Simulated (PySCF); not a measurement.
# C₃H₁₄Si₃: runs on many settings

Aim: see how C₃H₁₄Si₃ (`CCC[SiH]([SiH3])[SiH3]`) answers to the choice of functional, basis, grid and SCF options.

Computed with PySCF 2.14.0, with density-fitted response routines of our own, on a single molecule in the gas phase. Atoms are numbered from 0 throughout.

**1. The starting structure**

20 atoms, charge 0, multiplicity 1; geometry from: GFN2-xTB.

Bonds of the start (Å): C0–C1 1.52, C1–C2 1.53, C2–Si3 1.92, Si3–Si4 2.33, Si3–Si5 2.32, C0–H6 1.09, C0–H7 1.09, C0–H8 1.09, C1–H9 1.09, C1–H10 1.09, C2–H11 1.09, C2–H12 1.09, Si3–H13 1.48, Si4–H14 1.47, Si4–H15 1.47, Si4–H16 1.47, Si5–H17 1.47, Si5–H18 1.47, Si5–H19 1.47.

**2. NMR shieldings: PBE0/pcSseg-1**

Job settings and geometry (Å):

```
{"job": {"kind": "nmr", "xc": "PBE0", "basis": "pcSseg-1"}, "charge": 0, "multiplicity": 1}
C     -1.802942     0.092985     1.013609
C     -1.698609    -0.702116    -0.280955
C     -0.817105    -0.023084    -1.324327
Si     1.017256     0.198909    -0.800915
Si     1.298405     2.132063     0.461132
Si     1.789186    -1.785668     0.131259
H     -2.516530    -0.374098     1.689670
H     -2.137025     1.109211     0.812706
H     -0.840289     0.143691     1.518151
H     -2.703514    -0.838835    -0.692892
H     -1.299107    -1.696326    -0.060573
H     -1.250554     0.948144    -1.574513
H     -0.851326    -0.616643    -2.240630
H      1.709361     0.411112    -2.096675
H      1.288377     1.857116     1.903067
H      2.583734     2.778025     0.183226
H      0.270799     3.155347     0.239939
H      1.459799    -2.991911    -0.635249
H      3.247387    -1.776513     0.274337
H      1.247547    -2.010730     1.476599
```

Method: GIAO PBE0/pcSseg-1 NMR shielding, non-relativistic, gas phase.

The run is started by

```bash
OMP_NUM_THREADS=1 python probes_run.py task.json out
```

The driver reads the jobs from task.json and runs them one after another.

The log of the run:

```text
coarse grid: 16816 points
cycle   1  E = -990.5722292919  dE =  7.837e-03  |g| = 3.747e-01  |ddm| = 3.773e+00
cycle   2  E = -990.5582239543  dE =  1.401e-02  |g| = 4.395e-01  |ddm| = 7.251e-01
cycle   3  E = -990.6100727157  dE = -5.185e-02  |g| = 4.044e-02  |ddm| = 4.415e-01
cycle   4  E = -990.6104540141  dE = -3.813e-04  |g| = 1.721e-02  |ddm| = 6.681e-02
cycle   5  E = -990.6105315953  dE = -7.758e-05  |g| = 3.980e-03  |ddm| = 2.126e-02
cycle   6  E = -990.6105353657  dE = -3.770e-06  |g| = 7.192e-04  |ddm| = 4.375e-03
final grid: 144616 points
cycle   7  E = -990.6437064330  dE = -3.093e-05  |g| = 7.085e-03  |ddm| = 2.773e-02
cycle   8  E = -990.6436989498  dE =  7.483e-06  |g| = 8.766e-03  |ddm| = 1.438e-02
cycle   9  E = -990.6437192978  dE = -2.035e-05  |g| = 5.094e-04  |ddm| = 8.377e-03
cycle  10  E = -990.6437193526  dE = -5.481e-08  |g| = 1.872e-04  |ddm| = 7.207e-04
cycle  11  E = -990.6437193614  dE = -8.849e-09  |g| = 3.617e-05  |ddm| = 1.849e-04
cycle  12  E = -990.6437193618  dE = -3.095e-10  |g| = 7.903e-06  |ddm| = 5.398e-05
converged SCF energy = -990.6437193618

GIAO shielding tensors (ppm)
atom      isotropic    diamagn.    paramagn.     s11        s22        s33       span
  0 C      168.218     249.879     -81.662    157.915    164.017    182.722     24.807
  1 C      161.718     248.412     -86.693    155.921    159.325    169.908     13.987
  2 C      169.786     252.838     -83.052    161.648    165.861    181.848     20.200
  3 Si     435.969     881.729    -445.760    397.643    428.659    481.606     83.963
  4 Si     457.975     880.479    -422.504    436.928    453.261    483.737     46.809
  5 Si     466.625     880.557    -413.932    446.580    470.778    482.516     35.936
  6 H       30.422      29.534       0.887     25.862     27.248     38.155     12.293
  7 H       31.037      31.495      -0.458     27.478     29.152     36.483      9.005
  8 H       30.854      33.122      -2.268     26.729     31.122     34.712      7.983
  9 H       29.768      30.077      -0.310     24.004     27.956     37.344     13.340
 10 H       30.478      32.434      -1.955     26.454     29.650     35.331      8.877
 11 H       30.842      32.621      -1.779     26.769     29.035     36.721      9.952
 12 H       30.302      31.772      -1.470     24.877     28.464     37.565     12.688
 13 H       27.705      30.206      -2.501     24.455     25.101     33.559      9.104
 14 H       28.235      29.438      -1.203     25.035     26.668     33.004      7.969
 15 H       28.148      29.066      -0.919     24.349     25.472     34.622     10.273
 16 H       28.178      29.659      -1.481     24.473     26.712     33.350      8.877
 17 H       28.161      29.449      -1.288     24.483     25.922     34.078      9.595
 18 H       28.325      29.008      -0.683     24.638     25.814     34.523      9.884
 19 H       28.223      29.701      -1.478     24.629     27.047     32.992      8.363
```

Run time: 23 s. Hardware: 1 thread of AMD EPYC 9R45, shared host; peak memory 0.87 GiB.

Shifts follow as δ = σ(reference) − σ, with reference shieldings (ppm) from runs at the same level and on the same kind of geometry: 1H TMS 31.72, 13C TMS 186.9, 29Si TMS 349.2. The references are single molecules in the gas phase. Atoms listed in one row are averaged.

```
                       atoms                              environment  σ (ppm)  δ (ppm)  δ scaled to CDCl3
                          C1                                  sp3 CH2    161.7     25.2               22.7
                          C0                            methyl carbon    168.2     18.7               16.3
                          C2                     sp3 CH2 bonded to Si    169.8     17.1               14.8
                         H13  hydrogen on a silicon bonded to C, 2 Si    27.71     4.01                  –
H14, H15, H16, H17, H18, H19       hydrogen on a silicon bonded to Si    28.21     3.51                  –
                     H9, H10                   hydrogen on an sp3 CH2    30.12     1.59               1.61
                    H11, H12      hydrogen on an sp3 CH2 bonded to Si    30.57     1.15               1.18
                  H6, H7, H8              hydrogen on a methyl carbon    30.77     0.95               1.00
                         Si3             silicon bonded to C, 2 Si, H    436.0    -86.8                  –
                    Si4, Si5                silicon bonded to Si, 3 H    462.3   -113.1                  –
```

The scaled column applies a straight-line fit of computed shieldings to shifts measured in CDCl3 (root-mean-square error 0.16 ppm for H, 1.9 ppm for C).

Charges from the same density, by scheme (e):

```
   atoms  Mulliken    IAO  Hirshfeld  ESP fit
      C0     -0.29  -0.41      -0.12    -0.30
      C1     -0.28  -0.24      -0.07     0.22
      C2     -0.49  -0.50      -0.15    -0.35
     Si3      0.03   0.29       0.19     0.23
Si4, Si5      0.22   0.28       0.21     0.16
```

Mayer bond orders: C0–C1 1.05, C1–C2 1.04, C2–Si3 0.90, Si3–Si4 0.89, Si3–Si5 0.90.

The fields below are evaluated on a grid from the run's orbitals.

Frontier orbitals at PBE0/pcSseg-1, with the share of their density that lies nearest to each atom:

```
orbital  energy (eV)                                                       lies on
   HOMO        -8.12                    Si3, Si4 about 25 % each; Si5 8 %; H15 8 %
   LUMO        -0.45  Si3 20 %; Si4, Si5 about 12 % each; H16, H17 about 11 % each
```

ELF in a plane through or near 6 of the atoms.

Ten even steps from '0' (0.00) to '9' (1.00):
```
0000000000000000000000000000
0000000000000000000000000000
0000000000011000000000000000
0000000002899970000000000000
0001588624999992000000000000
0006999963799970001200000000
0008999936517610159960000000
0004899915414200279961000000
0000011269998300024300000000
0000000147643310357532100000
0000000136422322534589720000
0000000159998401675689820000
0001478752236302999711000000
0003899960015300799600000000
0001599845899930001000000000
0000033128999980000000000000
0000000017999970000000000000
0000000001455200000000000000
0000000000000000000000000000
0000000000000000000000000000
```
The map spans 11.2 Å across and 11.7 Å up, centred on the molecule. Atoms in the plane (x, y in Å): C1 (1.8, -0.5), Si4 (-1.6, 1.9), H10 (1.6, -1.4), H15 (-3.0, 2.3), H16 (-0.8, 3.1), H17 (-0.9, -3.3).

On the surface of density 0.002 e/bohr³ the electrostatic potential runs from -0.05 to 0.94 V.

**3. TDDFT and polarisability: PBE0/def2-SVPD**

The job, as its differences from that of step 2:

```diff
@@ -1,2 +1,2 @@
-{"job": {"kind": "nmr", "xc": "PBE0", "basis": "pcSseg-1"}, "charge": 0, "multiplicity": 1}
+{"job": {"kind": "uv", "xc": "PBE0", "basis": "def2-SVPD", "nstates": 6, "ntriplets": 2}, "charge": 0, "multiplicity": 1}
 C     -1.802942     0.092985     1.013609
```

Method: TDDFT PBE0/def2-SVPD, vertical, gas phase, core orbitals frozen in the response.

The log of the run:

```text
coarse grid: 16816 points
cycle   1  E = -990.1838946031  dE = -2.948e-02  |g| = 3.556e-01  |ddm| = 5.410e+00
cycle   2  E = -990.1709040670  dE =  1.299e-02  |g| = 4.184e-01  |ddm| = 1.126e+00
cycle   3  E = -990.2195419621  dE = -4.864e-02  |g| = 3.991e-02  |ddm| = 5.744e-01
cycle   4  E = -990.2199380388  dE = -3.961e-04  |g| = 1.948e-02  |ddm| = 1.066e-01
cycle   5  E = -990.2200495083  dE = -1.115e-04  |g| = 3.349e-03  |ddm| = 3.765e-02
cycle   6  E = -990.2200524657  dE = -2.957e-06  |g| = 7.500e-04  |ddm| = 7.985e-03
final grid: 144616 points
cycle   7  E = -990.3439141127  dE = -3.999e-05  |g| = 6.745e-03  |ddm| = 1.193e-01
cycle   8  E = -990.3439066250  dE =  7.488e-06  |g| = 8.520e-03  |ddm| = 2.015e-02
cycle   9  E = -990.3439265155  dE = -1.989e-05  |g| = 4.842e-04  |ddm| = 1.082e-02
cycle  10  E = -990.3439265795  dE = -6.395e-08  |g| = 1.689e-04  |ddm| = 1.178e-03
cycle  11  E = -990.3439265870  dE = -7.515e-09  |g| = 4.256e-05  |ddm| = 3.254e-04
cycle  12  E = -990.3439265875  dE = -5.039e-10  |g| = 8.525e-06  |ddm| = 1.136e-04
converged SCF energy = -990.3439265875

Static polarisability (au): isotropic 125.337, principal 111.642 125.963 138.406

Singlet excitations
state   eV       nm        f      main configurations
  1   6.4701    191.6   0.08500   H->L 0.85, H->L+1 0.09
  2   6.6405    186.7   0.01232   H-1->L 0.90
  3   6.8723    180.4   0.12024   H->L+1 0.72, H-2->L 0.09
  4   6.9291    178.9   0.04422   H-1->L+1 0.53, H-2->L 0.36
  5   7.0655    175.5   0.05172   H-2->L 0.50, H-1->L+1 0.38
  6   7.2284    171.5   0.04021   H->L+2 0.86

Triplet excitations (Tamm-Dancoff, eV): 5.5884 5.9140
```

Wall time 28 s (1 thread of AMD EPYC 9R45, shared host); peak memory 1 GiB.

Frontier orbitals and where they lie:

```
orbital     eV                         atoms
 HOMO−3  -9.53   C1 18 %, Si4 12 %, H10 11 %
 HOMO−2  -8.73   Si3 26 %, H13 23 %, Si4 9 %
 HOMO−1  -8.16   Si3 24 %, C2 24 %, Si5 18 %
   HOMO  -8.03  Si3 28 %, Si4 26 %, Si5 12 %
   LUMO  -0.47  Si3 24 %, Si4 23 %, Si5 20 %
 LUMO+1  -0.02  Si3 24 %, Si4 14 %, Si5 12 %
 LUMO+2   0.31  Si5 22 %, Si3 22 %, Si4 18 %
```

With each of the 6 states as a Gaussian band of 0.4 eV half-width at 1/e, the curve within the window shown has maxima at 180 nm (ε 11,000) L/(mol cm). Beyond the last state computed it falls off for lack of states. The curve at chosen wavelengths:

```
 nm  ε (L/mol/cm)
165          2003
167          3149
169          4559
171          6122
172          6910
174          8381
176          9566
178         10334
180         10632
182         10487
183         10273
185          9629
187          8787
189          7838
191          6848
193          5859
194          5375
196          4444
198          3581
200          2807
202          2137
204          1579
205          1341
207           947
209           649
211           432
```

Leading natural transition orbitals of singlet state 3: the hole lies on Si3, Si4 about 25 % each; Si5 9 %; H15 8 %; the particle on Si3 20 %; Si4, Si5 about 9 % each; H13 10 %.

Leading natural transition orbitals of singlet state 1: the hole lies on Si3, Si4 about 25 % each; Si5 11 %; H15 7 %; the particle on Si3 21 %; Si4, Si5 about 9 % each; H13, H16, H18 about 8 % each.

Ground-state properties from the same run:

```
           property  computed
  dipole moment (D)      1.13
polarisability (Å³)     18.57
 HOMO–LUMO gap (eV)      7.56
      −ε(HOMO) (eV)      8.03
```

(Continued in part 2 of 3.)
